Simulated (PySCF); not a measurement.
# C3H9GaSi: NMR shifts at several levels of theory, part 2 of 2

PySCF 2.14.0. Atoms count from 0.

### 8 Nuclear shieldings: CAM-B3LYP/pcSseg-1

Job settings and geometry (Å):

```
{"job": {"kind": "nmr", "xc": "CAM-B3LYP", "basis": "pcSseg-1", "pop": false}, "charge": 0, "multiplicity": 1}
C      1.039295    -0.214121     0.886940
C      1.098789     1.110174     0.105704
Ga    -0.706549     1.421747    -0.671264
C     -1.584511    -0.354481    -0.487172
Si    -0.119613    -1.431964    -0.006953
H      2.037183    -0.652805     1.058864
H      0.607765    -0.045465     1.890706
H      1.782795     1.015053    -0.759920
H      1.494112     1.948148     0.702391
H     -1.314952     2.718906    -1.312569
H     -2.148264    -0.682158    -1.373368
H     -2.304202    -0.292359     0.350500
H      0.556158    -1.942597    -1.246586
H     -0.451390    -2.611367     0.856713
```

Method: GIAO CAM-B3LYP/pcSseg-1 NMR shielding, non-relativistic, gas phase.

The log of the run:

```text
coarse grid: 51616 points
cycle   1  E = -2333.8038564424  dE = -2.129e-01  |g| = 1.005e+00  |ddm| = 3.378e+00
cycle   2  E = -2333.7819505882  dE =  2.191e-02  |g| = 1.074e+00  |ddm| = 1.000e+00
cycle   3  E = -2333.9043571679  dE = -1.224e-01  |g| = 6.123e-02  |ddm| = 5.835e-01
cycle   4  E = -2333.9048001266  dE = -4.430e-04  |g| = 1.217e-02  |ddm| = 4.912e-02
cycle   5  E = -2333.9048291073  dE = -2.898e-05  |g| = 4.661e-03  |ddm| = 1.414e-02
cycle   6  E = -2333.9048348736  dE = -5.766e-06  |g| = 1.343e-03  |ddm| = 6.422e-03
final grid: 107192 points
cycle   7  E = -2333.9048372923  dE = -4.711e-08  |g| = 1.387e-03  |ddm| = 2.648e-03
cycle   8  E = -2333.9048372185  dE =  7.381e-08  |g| = 1.537e-03  |ddm| = 2.326e-03
cycle   9  E = -2333.9048377185  dE = -5.001e-07  |g| = 7.364e-05  |ddm| = 1.161e-03
cycle  10  E = -2333.9048377195  dE = -9.641e-10  |g| = 1.451e-05  |ddm| = 7.201e-05
converged SCF energy = -2333.9048377195

GIAO shielding tensors (ppm)
atom      isotropic    diamagn.    paramagn.     s11        s22        s33       span
  0 C      173.559     250.731     -77.172    162.535    172.815    185.326     22.790
  1 C      166.412     250.213     -83.801    150.216    166.789    182.231     32.015
  2 Ga     955.003    2638.303   -1683.301    703.902    912.506   1248.601    544.699
  3 C      189.382     256.634     -67.251    157.645    191.558    218.944     61.299
  4 Si     371.428     878.985    -507.557    311.478    379.476    423.329    111.851
  5 H       29.978      29.655       0.322     24.413     27.725     37.794     13.381
  6 H       30.859      31.159      -0.300     26.273     28.294     38.009     11.737
  7 H       31.283      30.163       1.120     25.975     28.924     38.951     12.976
  8 H       29.941      29.481       0.461     24.347     28.217     37.260     12.913
  9 H       24.534      27.780      -3.246     18.910     20.382     34.311     15.402
 10 H       31.249      29.619       1.630     26.146     27.660     39.941     13.794
 11 H       32.272      30.363       1.909     26.903     28.374     41.540     14.637
 12 H       27.449      29.186      -1.738     23.782     25.156     33.408      9.627
 13 H       26.799      28.475      -1.675     23.025     24.637     32.735      9.710
```

Wall time 24 s (1 thread of Arm Neoverse V2, shared host); peak memory 0.95 GiB.

In short: δ C1 16.0, C0 8.9, C3 -6.9, Ga2 751, H9 6.79, H12 4.20 ppm (means over like atoms).

### 9 Shielding tensors: wB97X-D/pcSseg-1

Same as in step 8 but for these lines:

```diff
@@ -1,2 +1,2 @@
-{"job": {"kind": "nmr", "xc": "CAM-B3LYP", "basis": "pcSseg-1", "pop": false}, "charge": 0, "multiplicity": 1}
+{"job": {"kind": "nmr", "xc": "wB97X-D", "basis": "pcSseg-1", "pop": false}, "charge": 0, "multiplicity": 1}
 C      1.039295    -0.214121     0.886940
```

Level: GIAO wB97X-D/pcSseg-1 NMR shielding, non-relativistic, gas phase.

The log of the run:

```text
coarse grid: 51616 points
cycle   1  E = -2333.7888929135  dE = -2.029e-01  |g| = 9.298e-01  |ddm| = 3.362e+00
cycle   2  E = -2333.7884711695  dE =  4.217e-04  |g| = 9.357e-01  |ddm| = 8.782e-01
cycle   3  E = -2333.8743822172  dE = -8.591e-02  |g| = 6.162e-02  |ddm| = 4.764e-01
cycle   4  E = -2333.8747920277  dE = -4.098e-04  |g| = 1.880e-02  |ddm| = 5.896e-02
cycle   5  E = -2333.8748781061  dE = -8.608e-05  |g| = 4.664e-03  |ddm| = 1.991e-02
cycle   6  E = -2333.8748867492  dE = -8.643e-06  |g| = 1.140e-03  |ddm| = 1.071e-02
final grid: 107192 points
cycle   7  E = -2333.8749566523  dE = -1.499e-06  |g| = 9.150e-04  |ddm| = 3.283e-03
cycle   8  E = -2333.8749567654  dE = -1.131e-07  |g| = 5.347e-04  |ddm| = 1.394e-03
cycle   9  E = -2333.8749568211  dE = -5.563e-08  |g| = 9.824e-05  |ddm| = 5.253e-04
cycle  10  E = -2333.8749568240  dE = -2.909e-09  |g| = 4.309e-05  |ddm| = 1.262e-04
cycle  11  E = -2333.8749568246  dE = -6.721e-10  |g| = 1.073e-05  |ddm| = 7.497e-05
converged SCF energy = -2333.8749568246

GIAO shielding tensors (ppm)
atom      isotropic    diamagn.    paramagn.     s11        s22        s33       span
  0 C      176.150     252.022     -75.872    164.989    175.250    188.211     23.221
  1 C      169.439     251.807     -82.368    154.851    169.174    184.291     29.440
  2 Ga     976.432    2638.126   -1661.694    739.974    935.520   1253.803    513.829
  3 C      192.354     258.570     -66.217    162.074    194.488    220.499     58.425
  4 Si     379.508     879.210    -499.701    320.315    388.062    430.148    109.832
  5 H       30.051      29.861       0.190     24.422     27.689     38.042     13.620
  6 H       30.917      31.354      -0.437     26.290     28.266     38.194     11.905
  7 H       31.323      30.385       0.938     26.002     28.875     39.091     13.090
  8 H       30.027      29.718       0.309     24.389     28.171     37.522     13.133
  9 H       24.663      27.761      -3.098     19.023     20.436     34.531     15.508
 10 H       31.296      29.806       1.490     26.095     27.611     40.182     14.087
 11 H       32.287      30.598       1.689     26.871     28.291     41.698     14.827
 12 H       27.427      29.148      -1.721     23.732     25.100     33.450      9.718
 13 H       26.803      28.499      -1.696     22.984     24.600     32.826      9.842
```

Wall time 23 s (1 thread of Arm Neoverse V2, shared host); peak memory 0.92 GiB.

In short: δ C1 15.1, C0 8.4, C3 -7.8, Ga2 738, H9 6.72, H12 4.26 ppm (means over like atoms).

### 10 Shielding tensors: LC-wPBE/pcSseg-1

Same as in step 9 but for these lines:

```diff
@@ -1,2 +1,2 @@
-{"job": {"kind": "nmr", "xc": "wB97X-D", "basis": "pcSseg-1", "pop": false}, "charge": 0, "multiplicity": 1}
+{"job": {"kind": "nmr", "xc": "LC-wPBE", "basis": "pcSseg-1", "pop": false}, "charge": 0, "multiplicity": 1}
 C      1.039295    -0.214121     0.886940
```

Level: GIAO LC-wPBE/pcSseg-1 NMR shielding, non-relativistic, gas phase.

The log of the run:

```text
coarse grid: 51616 points
cycle   1  E = -2333.3561254115  dE = -1.419e-01  |g| = 1.004e+00  |ddm| = 3.346e+00
cycle   2  E = -2333.3681156148  dE = -1.199e-02  |g| = 9.778e-01  |ddm| = 8.462e-01
cycle   3  E = -2333.4452383232  dE = -7.712e-02  |g| = 6.952e-02  |ddm| = 4.442e-01
cycle   4  E = -2333.4459877354  dE = -7.494e-04  |g| = 1.933e-02  |ddm| = 7.837e-02
cycle   5  E = -2333.4460916886  dE = -1.040e-04  |g| = 5.927e-03  |ddm| = 2.490e-02
cycle   6  E = -2333.4461054953  dE = -1.381e-05  |g| = 9.630e-04  |ddm| = 1.187e-02
cycle   7  E = -2333.4461058656  dE = -3.703e-07  |g| = 3.007e-04  |ddm| = 1.860e-03
final grid: 107192 points
cycle   8  E = -2333.4461350553  dE = -9.528e-08  |g| = 4.097e-04  |ddm| = 1.289e-03
cycle   9  E = -2333.4461350920  dE = -3.664e-08  |g| = 3.366e-04  |ddm| = 6.172e-04
cycle  10  E = -2333.4461351186  dE = -2.660e-08  |g| = 3.291e-05  |ddm| = 2.445e-04
cycle  11  E = -2333.4461351192  dE = -5.984e-10  |g| = 2.377e-05  |ddm| = 7.275e-05
converged SCF energy = -2333.4461351192

GIAO shielding tensors (ppm)
atom      isotropic    diamagn.    paramagn.     s11        s22        s33       span
  0 C      181.885     252.204     -70.318    170.848    181.119    193.688     22.840
  1 C      176.559     251.702     -75.142    163.610    175.723    190.345     26.735
  2 Ga     991.302    2637.591   -1646.289    778.943    949.330   1245.632    466.688
  3 C      198.024     258.894     -60.870    169.541    199.740    224.791     55.250
  4 Si     384.320     879.060    -494.739    323.458    393.640    435.862    112.404
  5 H       30.107      29.880       0.228     24.290     27.571     38.461     14.171
  6 H       30.902      31.326      -0.424     26.165     28.108     38.432     12.266
  7 H       31.292      30.339       0.953     25.850     28.680     39.346     13.497
  8 H       30.110      29.763       0.347     24.227     28.028     38.075     13.848
  9 H       24.933      27.637      -2.705     19.275     20.536     34.987     15.713
 10 H       31.347      29.780       1.567     25.915     27.452     40.673     14.759
 11 H       32.254      30.553       1.701     26.714     28.101     41.946     15.232
 12 H       27.417      28.984      -1.567     23.697     25.049     33.505      9.809
 13 H       26.849      28.383      -1.534     22.957     24.601     32.989     10.032
```

It took 29 s on 1 thread of Arm Neoverse V2, shared host; peak memory 0.88 GiB.

This run: δ C1 12.0, C0 6.7, C3 -9.5, Ga2 715, H9 6.39, H12 4.19 ppm (means over like atoms).

### 11 NMR shieldings: PBE0/6-31G

Same as in step 10 but for these lines:

```diff
@@ -1,2 +1,2 @@
-{"job": {"kind": "nmr", "xc": "LC-wPBE", "basis": "pcSseg-1", "pop": false}, "charge": 0, "multiplicity": 1}
+{"job": {"kind": "nmr", "xc": "PBE0", "basis": "6-31G", "pop": true}, "charge": 0, "multiplicity": 1}
 C      1.039295    -0.214121     0.886940
```

With the program's defaults for keys left out, this is: GIAO PBE0/6-31G NMR shielding, non-relativistic, gas phase.

The log of the run:

```text
coarse grid: 51616 points
cycle   1  E = -2333.0713985174  dE = -2.086e-01  |g| = 4.958e-01  |ddm| = 3.342e+00
cycle   2  E = -2333.0245942192  dE =  4.680e-02  |g| = 6.330e-01  |ddm| = 1.181e+00
cycle   3  E = -2333.1389155666  dE = -1.143e-01  |g| = 2.718e-02  |ddm| = 7.327e-01
cycle   4  E = -2333.1391628554  dE = -2.473e-04  |g| = 7.509e-03  |ddm| = 6.035e-02
cycle   5  E = -2333.1391808301  dE = -1.797e-05  |g| = 1.741e-03  |ddm| = 1.364e-02
cycle   6  E = -2333.1391816441  dE = -8.140e-07  |g| = 6.314e-04  |ddm| = 2.850e-03
final grid: 107192 points
cycle   7  E = -2333.1392349290  dE =  5.332e-08  |g| = 8.596e-04  |ddm| = 2.195e-03
cycle   8  E = -2333.1392347271  dE =  2.019e-07  |g| = 1.215e-03  |ddm| = 2.277e-03
cycle   9  E = -2333.1392351317  dE = -4.047e-07  |g| = 4.516e-05  |ddm| = 1.301e-03
cycle  10  E = -2333.1392351322  dE = -4.579e-10  |g| = 7.492e-06  |ddm| = 5.927e-05
converged SCF energy = -2333.1392351322

GIAO shielding tensors (ppm)
atom      isotropic    diamagn.    paramagn.     s11        s22        s33       span
  0 C      190.293     247.606     -57.314    177.723    190.200    202.955     25.232
  1 C      180.834     243.067     -62.233    166.788    182.274    193.440     26.652
  2 Ga    1423.307    2631.627   -1208.320   1253.406   1434.280   1582.234    328.828
  3 C      203.648     249.751     -46.103    174.689    207.597    228.657     53.968
  4 Si     456.483     880.096    -423.613    398.489    468.805    502.156    103.668
  5 H       31.250      29.811       1.439     24.963     28.742     40.044     15.081
  6 H       31.980      30.139       1.841     26.717     29.493     39.730     13.013
  7 H       32.386      29.149       3.237     26.824     29.601     40.733     13.909
  8 H       31.171      29.328       1.843     25.269     28.844     39.401     14.132
  9 H       24.679      28.460      -3.780     18.298     20.867     34.874     16.577
 10 H       32.497      29.451       3.045     26.557     28.351     42.582     16.025
 11 H       33.371      29.574       3.797     27.369     29.031     43.713     16.345
 12 H       28.818      29.531      -0.713     25.187     26.077     35.192     10.005
 13 H       28.337      29.376      -1.039     24.368     25.791     34.852     10.484
```

It took 8.9 s on 1 thread of Arm Neoverse V2, shared host; peak memory 0.54 GiB.

This run: δ C1 18.7, C0 9.2, C3 -4.1, Ga2 619, H9 7.93, H12 4.03 ppm (means over like atoms).

### 12 Side by side: NMR shifts

Shifts (ppm) of some atoms, chosen among heavy atoms and hydrogens apart, means over like atoms, with basis size and wall time:

```
               run    C1    C0    C3    H9   H12  Ga2    Si4  functions   time
     PBE0/pcSseg-1  16.1   9.2  -7.1  6.80  4.31  711  -27.7        161   17 s
 mPW1PW91/pcSseg-1  16.1   9.3  -7.2  6.77  4.27  709  -27.0        161   17 s
     WP04/pcSseg-1  16.5  11.0  -7.7  5.94  3.62  623  -26.1        161   18 s
    B97-2/pcSseg-1  16.1   9.6  -7.3  6.72  4.20  696  -26.9        161   17 s
BHandHLYP/pcSseg-1  13.7   8.6  -9.0  6.42  4.09  676  -26.5        161   17 s
CAM-B3LYP/pcSseg-1  16.0   8.9  -6.9  6.79  4.20  751  -28.0        161   24 s
  wB97X-D/pcSseg-1  15.1   8.4  -7.8  6.72  4.26  738  -26.6        161   23 s
  LC-wPBE/pcSseg-1  12.0   6.7  -9.5  6.39  4.19  715  -25.8        161   29 s
        PBE0/6-31G  18.7   9.2  -4.1  7.93  4.03  619  -11.7         85  8.9 s
```

### 13 Outcome

This closing draws on all 2 parts.

```
                                                              quantity                              value
                                                           point group                                 C1
                                  rotational constants (main isotopes)               4.18, 2.07, 1.48 GHz
                                ¹³C shifts against TMS (PBE0/pcSseg-1)                16.1, 9.2, -7.1 ppm
¹H shifts against TMS (PBE0/pcSseg-1, means over atoms taken as alike)  6.80, 4.31, 0.98, 0.76, -0.35 ppm
                             ⁷¹Ga shifts against GaH4- (PBE0/pcSseg-1)                            711 ppm
                               ²⁹Si shifts against TMS (PBE0/pcSseg-1)                          -27.7 ppm
                                             range of the shift of Ga2                     619 to 751 ppm
```

Single values in the summary come from the first sound run of each kind (PBE0/pcSseg-1), which need not be the best level. The start of the PBE0/def2-SVP relaxation was shaken at random by about 0.01 Å, so part of the energy gained, and of the first lengths quoted, undoes that. The optimisation took 11 steps and gained 0.185 eV; among the close pairs (by a distance rule), C1–Ga2 changed most, from 2.068 to 1.990 Å. No frequency check was run at this level, so the end point may be a saddle. At PBE0/pcSseg-1: The largest span, 481 ppm, is at Ga2, where the paramagnetic term is -1639 ppm. Across the 9 runs the shift of Ga2 moves most, between 619 (PBE0/6-31G) and 751 ppm (CAM-B3LYP/pcSseg-1). Spin-orbit coupling is left out, which matters for shieldings and couplings at and beside the heavy atoms.
